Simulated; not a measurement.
# N on a two-dimensional sheet of TiSeS of the 1H type: a line through an energy map, part 2 of 2

Aim: follow the energy of N on a two-dimensional sheet of TiSeS of the 1H type (3 atoms of substrate and one adsorbate in a 1 × 1 cell) along one coordinate, position of N4 along the long diagonal of the hexagonal surface cell, from above S2, with the other held at height of N4 above the plane of S2 = 2.31 Å.

DFT PBE+D3(BJ), scalar-relativistic, plane waves, PAW. The steps go on from the part before.

### Step 7. Grid point (1.95 Å, 2.31 Å)

File input.yaml:

```yaml
crystal:
  lattice:
    - [3.3785724236, 0.0, 0.0]
    - [-1.6892862118, 2.9259295474, 0.0]
    - [0.0, 0.0, 20.1243589435]
  atoms:
    - { symbol: Ti, position: [0.0, 0.0, 0.2833835583] }
    - { symbol: S, position: [0.3333333333, 0.6666666667, 0.3540166901] }
    - { symbol: Se, position: [0.3333333333, 0.6666666667, 0.1987640954] }
    - { symbol: "N", position: [0.6666666667, 0.3333333333, 0.4688029552], spin: 3.0 }
basis:
  ecutwfc: 420
kpoints:
  mp_grid: { grid: [9, 9, 1] }
hamiltonian:
  xc: pbe
  dispersion: d3bj
scf:
  occupations: { method: gaussian, width: 0.05 }
output:
  forces: true
  eigenvalues: true
  populations: true
magnetization:
  spin_polarized: true
efield:
  axis: 3
  dipole_correction: true
  ramp_width: 0.04
```

Launch:

```sh
> dft run input.yaml --threads 1 --pin off --max-ram 3072MiB --backend cpu --events-out ev --progress --plain --runs-dir out
```

Standard output, shortened:

```text
Warning: RAYON_NUM_THREADS=1 ignored (pool sized by the plan → 1); use --threads N
[...]
Pseudopotentials: kind: paw
Pseudopotential: Ti, paw, valence charge 12, recommended cutoff 420 eV (normal), Ti.paw
Pseudopotential: S, paw, valence charge 6, recommended cutoff 420 eV (normal), S.paw
Pseudopotential: Se, paw, valence charge 16, recommended cutoff 420 eV (normal), Se.paw
Pseudopotential: N, paw, valence charge 5, recommended cutoff 420 eV (normal), N.paw
[...]
  atom   2  S     -0.00000000    -0.00000000    -0.06366459
  atom   3  Se     0.00000000    -0.00000000     0.03937795
  atom   4  N      0.00000000     0.00000000     0.01885493
[...]
--- Band table (eV; the first three rows and the last of 24) ---
[... band rows left out ...]
[...]
--- Löwdin populations: 4 sites ---
  site symbol       q [e]    m [muB]
     0     Ti     11.2819     0.1088
     1      S      6.2522    -0.0098
     2     Se     16.2468     0.0062
     3      N      5.0448     2.8871
  spilling = 0.004470 (of n_electrons = 39.000000)
```

Wall time 14 s (1 thread of Arm Neoverse V2, shared host); peak memory 0.47 GiB.

This gives gap on the mesh 0.47 eV (a mesh can miss band crossings, so it may be none); dipole along +c -0.025 e·Å per cell.

### Step 8. The run at (2.60 Å, 2.31 Å)

Changes to input.yaml since step 7:

```diff
@@ -9,3 +9,3 @@
     - { symbol: Se, position: [0.3333333333, 0.6666666667, 0.1987640954] }
-    - { symbol: "N", position: [0.6666666667, 0.3333333333, 0.4688029552], spin: 3.0 }
+    - { symbol: "N", position: [0.7777777778, 0.2222222222, 0.4688029552], spin: 3.0 }
 basis:
```

Launch:

```sh
> dft run input.yaml --threads 1 --pin off --max-ram 3072MiB --backend cpu --events-out ev --progress --plain --runs-dir out
```

Standard output, shortened:

```text
Warning: RAYON_NUM_THREADS=1 ignored (pool sized by the plan → 1); use --threads N
[...]
[... 5 set-up lines as earlier in the session ...]
[...]
  atom   2  S     -0.01134667     0.00655100    -0.07127317
  atom   3  Se    -0.00890106     0.00513903     0.05297653
  atom   4  N     -0.01406689     0.00812152     0.02690775
[...]
--- Band table (eV; the first three rows and the last of 50) ---
[... band rows left out ...]
[...]
--- Löwdin populations: 4 sites ---
  site symbol       q [e]    m [muB]
     0     Ti     11.2846     0.1281
     1      S      6.2453    -0.0141
     2     Se     16.2460     0.0096
     3      N      5.0491     2.8674
  spilling = 0.004486 (of n_electrons = 39.000000)
```

It took 31 s on 1 thread of Arm Neoverse V2, shared host; peak memory 0.54 GiB.

This gives gap on the mesh 0.43 eV (a mesh can miss band crossings, so it may be none); dipole along +c -0.028 e·Å per cell.

### Step 9. Point (3.25 Å, 2.31 Å)

Changes to input.yaml since step 8:

```diff
@@ -9,3 +9,3 @@
     - { symbol: Se, position: [0.3333333333, 0.6666666667, 0.1987640954] }
-    - { symbol: "N", position: [0.7777777778, 0.2222222222, 0.4688029552], spin: 3.0 }
+    - { symbol: "N", position: [0.8888888889, 0.1111111111, 0.4688029552], spin: 3.0 }
 basis:
```

Launch:

```sh
> dft run input.yaml --threads 1 --pin off --max-ram 3072MiB --backend cpu --events-out ev --progress --plain --runs-dir out
```

Standard output, shortened:

```text
Warning: RAYON_NUM_THREADS=1 ignored (pool sized by the plan → 1); use --threads N
[...]
[... 5 set-up lines as earlier in the session ...]
[...]
  atom   2  S     -0.02783237     0.01606903    -0.07672868
  atom   3  Se     0.00111701    -0.00064491     0.06473994
  atom   4  N      0.00210365    -0.00121454     0.03404076
[...]
--- Band table (eV; the first three rows and the last of 50) ---
[... band rows left out ...]
[...]
--- Löwdin populations: 4 sites ---
  site symbol       q [e]    m [muB]
     0     Ti     11.2838     0.1230
     1      S      6.2433    -0.0088
     2     Se     16.2458     0.0138
     3      N      5.0520     2.8634
  spilling = 0.004492 (of n_electrons = 39.000000)
```

Run time: 29 s. Hardware: 1 thread of Arm Neoverse V2, shared host; peak memory 0.54 GiB.

This gives gap on the mesh 0.39 eV (a mesh can miss band crossings, so it may be none); dipole along +c -0.031 e·Å per cell.

### Step 10. The run at (3.90 Å, 2.31 Å)

Changes to input.yaml since step 9:

```diff
@@ -9,3 +9,3 @@
     - { symbol: Se, position: [0.3333333333, 0.6666666667, 0.1987640954] }
-    - { symbol: "N", position: [0.8888888889, 0.1111111111, 0.4688029552], spin: 3.0 }
+    - { symbol: "N", position: [1.0, 0.0, 0.4688029552], spin: 3.0 }
 basis:
```

Launch:

```sh
> dft run input.yaml --threads 1 --pin off --max-ram 3072MiB --backend cpu --events-out ev --progress --plain --runs-dir out
```

Standard output, shortened:

```text
[...]
this state was not tested for a lower state beside it, because the mixer in use, unlike msr1, does not test its closes by its own steps (another_mixer; see scf.mixing.algorithm and scf.lower_state_search)
SCF converged after 12 iterations
Magnetization: 3.0000 μB (21.0000 up, 18.0000 down)
Absolute magnetization: 3.0182 μB (∫|ρ↑−ρ↓|, with the PAW one-centre terms)
[...]
  atom   3  Se     0.00000000    -0.00000000     0.06129126
  atom   4  N      0.00000000     0.00000000     0.03157283
[...]
--- Band table (eV; the first three rows and the last of 24) ---
[... band rows left out ...]
[...]
--- Löwdin populations: 4 sites ---
  site symbol       q [e]    m [muB]
     0     Ti     11.2805     0.0994
     1      S      6.2482     0.0001
     2     Se     16.2462     0.0146
     3      N      5.0503     2.8789
  spilling = 0.004481 (of n_electrons = 39.000000)
```

Wall time 16 s (1 thread of Arm Neoverse V2, shared host); peak memory 0.47 GiB.

Read from this run: gap on the mesh 0.39 eV (a mesh can miss band crossings, so it may be none); dipole along +c -0.032 e·Å per cell.

### Step 11. Grid point (4.55 Å, 2.31 Å)

Changes to input.yaml since step 10:

```diff
@@ -9,3 +9,3 @@
     - { symbol: Se, position: [0.3333333333, 0.6666666667, 0.1987640954] }
-    - { symbol: "N", position: [1.0, 0.0, 0.4688029552], spin: 3.0 }
+    - { symbol: "N", position: [1.1111111111, -0.1111111111, 0.4688029552], spin: 3.0 }
 basis:
```

Launch:

```sh
> dft run input.yaml --threads 1 --pin off --max-ram 3072MiB --backend cpu --events-out ev --progress --plain --runs-dir out
```

Standard output, shortened:

```text
Warning: RAYON_NUM_THREADS=1 ignored (pool sized by the plan → 1); use --threads N
[...]
[... 5 set-up lines as earlier in the session ...]
[...]
  atom   2  S      0.02498875    -0.01442726    -0.05863380
  atom   3  Se    -0.01722220     0.00994324     0.09141292
  atom   4  N     -0.00780047     0.00450361     0.00899364
[...]
--- Band table (eV; the first three rows and the last of 50) ---
[... band rows left out ...]
[...]
--- Löwdin populations: 4 sites ---
  site symbol       q [e]    m [muB]
     0     Ti     11.2895     0.1622
     1      S      6.2327    -0.0195
     2     Se     16.2447     0.0160
     3      N      5.0567     2.8302
  spilling = 0.004521 (of n_electrons = 39.000000)
```

Run time: 30 s. Hardware: 1 thread of Arm Neoverse V2, shared host; peak memory 0.54 GiB.

This gives gap on the mesh 0.38 eV (a mesh can miss band crossings, so it may be none); dipole along +c -0.032 e·Å per cell.

### Step 12. The run at (5.20 Å, 2.31 Å)

Changes to input.yaml since step 11:

```diff
@@ -9,3 +9,3 @@
     - { symbol: Se, position: [0.3333333333, 0.6666666667, 0.1987640954] }
-    - { symbol: "N", position: [1.1111111111, -0.1111111111, 0.4688029552], spin: 3.0 }
+    - { symbol: "N", position: [1.2222222222, -0.2222222222, 0.4688029552], spin: 3.0 }
 basis:
@@ -23,2 +23,6 @@
   populations: true
+  write_density: true
+  write_potential: true
+  elf: true
+  volumetric_format: npy
 magnetization:
```

Launch:

```sh
> dft run input.yaml --threads 1 --pin off --max-ram 3072MiB --backend cpu --events-out ev --progress --plain --runs-dir out
```

Standard output, shortened:

```text
[...]
WARN: The output density's exchange-correlation potential varies sharply where the density is thin. Do not read a vacuum level from v_tot or v_xc, or from such a field of the output density. On a cell that repeats whose density bears no net charge and no dipole along the vacuum's axis use [...]
SCF converged after 11 iterations
Magnetization: 3.0000 μB (21.0000 up, 18.0000 down)
Absolute magnetization: 3.1167 μB (∫|ρ↑−ρ↓|, with the PAW one-centre terms)
Spin contamination: 0.0448 ħ² per cell (⟨S²⟩ above its minimum at these occupations)
[...]
--- Forces (eV/Å), atoms counted from 1 ---
  atom   1  Ti     0.03790910    -0.02188683    -0.14206934
  atom   2  S     -0.10101136     0.05831894     0.20025759
  atom   3  Se    -0.02097768     0.01211147     0.27430983
  atom   4  N      0.08407819    -0.04854257    -0.33248750
[...]
--- Band table (eV; the first three rows and the last of 50) ---
[... band rows left out ...]
[...]
--- Löwdin populations: 4 sites ---
  site symbol       q [e]    m [muB]
     0     Ti     11.3253     0.3670
     1      S      6.1830    -0.0667
     2     Se     16.2390     0.0214
     3      N      5.0710     2.6546
  spilling = 0.004658 (of n_electrons = 39.000000)
```

Run time: 35 s. Hardware: 1 thread of Arm Neoverse V2, shared host; peak memory 0.54 GiB.

Read from this run: gap on the mesh 0.25 eV (a mesh can miss band crossings, so it may be none); dipole along +c -0.028 e·Å per cell.

Site by site:

| atom | moment in the atom's sphere (μB) | Löwdin electrons |
| --- | --- | --- |
| Ti1 | 0.25 | 11.33 |
| S2 | -0.02 | 6.18 |
| Se3 | 0.01 | 16.24 |
| N4 | 2.22 | 5.07 |

The Löwdin counts miss 0.18 of the 39 electrons, which the atomic orbitals do not span, so they are no charges.

The maps below are laid out on this run's own conventional cell (a, b, c = 5.852, 3.379, 20.124 Å).

Density in a lattice plane of the grid's cell (edges 5.85 and 20.12 Å, at 0.000 of the third edge), which holds Ti and S and Se and N.

Ten even steps from '0' (0.00 e/Å³) to '9' (38.68 e/Å³):
```
000000
000000
000000
000000
000000
000000
000000
000000
000000
000000
000000
000000
000000
200000
000000
009000
000000
000000
000000
000000
```
Columns run along the first of these edges and rows up along the second, over one cell in 6 and 20 even steps from the bottom left corner. Atoms in the plane (fractional): Ti at (0.00, 0.28), S at (0.33, 0.35), Se at (0.33, 0.20), N at (0.22, 0.47).

ELF in the same plane.

Values, 12 rows by 6 columns:
```
0.00 0.00 0.00 0.00 0.00 0.00
0.00 0.00 0.00 0.00 0.00 0.00
0.00 0.00 0.00 0.00 0.00 0.00
0.00 0.00 0.00 0.00 0.00 0.00
0.00 0.04 0.02 0.00 0.00 0.00
0.27 0.89 0.85 0.02 0.01 0.01
0.02 0.35 0.42 0.21 0.01 0.01
0.06 0.81 0.29 0.79 0.06 0.11
0.46 0.37 0.61 0.58 0.11 0.09
0.04 0.76 0.83 0.75 0.02 0.07
0.00 0.06 0.32 0.06 0.00 0.00
0.00 0.00 0.00 0.00 0.00 0.00
```
Columns run along the first of these edges and rows up along the second, over one cell in 6 and 12 even steps from the bottom left corner. Atoms in the plane (fractional): Ti at (0.00, 0.28), S at (0.33, 0.35), Se at (0.33, 0.20), N at (0.22, 0.47).

Both are smooth fields of the valence electrons: close to the nuclei they are not physical.

Spin density (up less down) in a lattice plane of the grid's cell (edges 5.85 and 20.12 Å, at 0.000 of the third edge), which holds Ti and S and Se and N.

Ten even steps from ' ' (-0.04 e/Å³) to '@' (1.20 e/Å³):
```
            
            
            
            
            
            
            
            
            
  --..      
  @@--      
            
            
::          
..          
            
            
            
            
            
```
Columns run along the first of these edges and rows up along the second, over one cell in 6 and 20 even steps from the bottom left corner. Atoms in the plane (fractional): Ti at (0.00, 0.28), S at (0.33, 0.35), Se at (0.33, 0.20), N at (0.22, 0.47).

Maxima of ELF outside the ion cores: 0.89 on the S–Ti line, 0.8 Å from S; 0.89 in the shell around S, 0.8 Å from S; 0.89 beside N, off the lines to its neighbours, 0.7 Å from N.

### Step 13. Results

What follows sums up all 2 parts.

| position of N4 along the long diagonal of the hexagonal surface cell, from above S2 (Å) | step | energy (eV) | slope (eV per Å) | band gap on the k-mesh (eV) | magnetic moment (μB per cell) | dipole moment (e·Å) |
| --- | --- | --- | --- | --- | --- | --- |
| 0.00 | 3 | 0.00 | 0.000 | 0.00 | 2.901 | −0.025 |
| 0.65 | 4 | 0.049 | 0.086 | 0.19 | 3.000 | −0.028 |
| 1.30 | 6 | 0.07 | −0.012 | 0.42 | 3.000 | −0.028 |
| 1.95 | 7 | 0.06 | 0.000 | 0.47 | 3.000 | −0.025 |
| 2.60 | 8 | 0.07 | 0.016 | 0.43 | 3.000 | −0.028 |
| 3.25 | 9 | 0.07 | −0.002 | 0.39 | 3.000 | −0.031 |
| 3.90 | 10 | 0.07 | 0.000 | 0.39 | 3.000 | −0.032 |
| 4.55 | 11 | 0.08 | 0.009 | 0.38 | 3.000 | −0.032 |
| 5.20 | 12 | 0.05 | −0.097 | 0.25 | 3.000 | −0.028 |

Energies count from the lowest point of the line. Slopes come from the forces (and the stress, where the cell changes), not from differences of energies.

| run | outcome |
| --- | --- |
| step 5, run with chi_scale 0.1, preconditioner kerker (against step 4) | 0.0 meV/atom |

Along the line the energy is lowest at 0.00 Å. The line crosses 3 dips; the next, at 1.95 Å, lies 0.06 eV higher. The highest point computed, at 4.55 Å, lies 0.08 eV above the lowest. The gap on the mesh reads zero on part of the line; semilocal functionals close small gaps early. This is one cut through a surface in two coordinates; the map's lowest point lies off it. The host is rigid and the atom is kept to this plane, so wells and barriers of the map are not those of diffusion. The gap on the mesh closes on part of the grid.
